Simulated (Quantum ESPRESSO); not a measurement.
**AsS2: zone-centre phonons under several settings**

```xyz
3
Lattice="3.6494 0.0000 0.0000 -1.8247 3.1605 0.0000 0.0000 0.0000 5.9136" Properties=species:S:1:pos:R:3 pbc="T T T"
As    0.0000    0.0000    0.0000
S     0.0000    2.1070    1.4784
S     1.8247    1.0535    4.4352
```

The cell was built by a generator and needn't be a form met in nature.

All runs used Quantum ESPRESSO 7.5; k mesh 4 × 4 × 2, shifted; given cell, atoms relaxed; no spin polarisation; occupations fermi-dirac, width 0.05 eV.

```csv
level,potentials,cutoff (eV),pressure (GPa),lowest optical mode without the field (cm⁻¹),highest optical mode without the field (cm⁻¹)
PBE,GBRV 1.5 PBE,612,-2.6,114,315
PBE,SG15 PBE 1.2,952,-2.5,114,314
PBE,SSSP 1.3 efficiency PBE,748,-2.6,117,315
PBE,JTH 2.0 PBE,707,-2.7,105,313
PBE,SPMS 1.0 PBE,952,?,?,?
PBE,PseudoDojo 0.4.1 SR PBE standard,1143,-2.7,111,313
```

Task: What stands in the row left open?

Result: Pressure -2.6 GPa; lowest optical mode without the field 111 cm⁻¹; highest optical mode without the field 312 cm⁻¹.

Caveats: all runs use coarse meshes; the mesh is thin for the phonons of a metal; this functional lacks dispersion, which binds the layers, so the pressure and a relaxed spacing across them are unreliable.

For the row left open. Caveat: the k mesh is coarse (spacing up to 0.53 Å⁻¹), so the values aren't converged; the mesh is thin for the phonons of a metal; this functional lacks dispersion, which binds the layers, so the pressure and a relaxed spacing across them are unreliable.

The runs don't all hold the same shells in valence.

Cost: 6 timed runs behind this (PBE phonon) needed 2.2 to 6.9 min of wall time each (median 4.1 min), on one thread of Intel Xeon Platinum 8488C (Sapphire Rapids). The hosts were shared, so the times are rough.
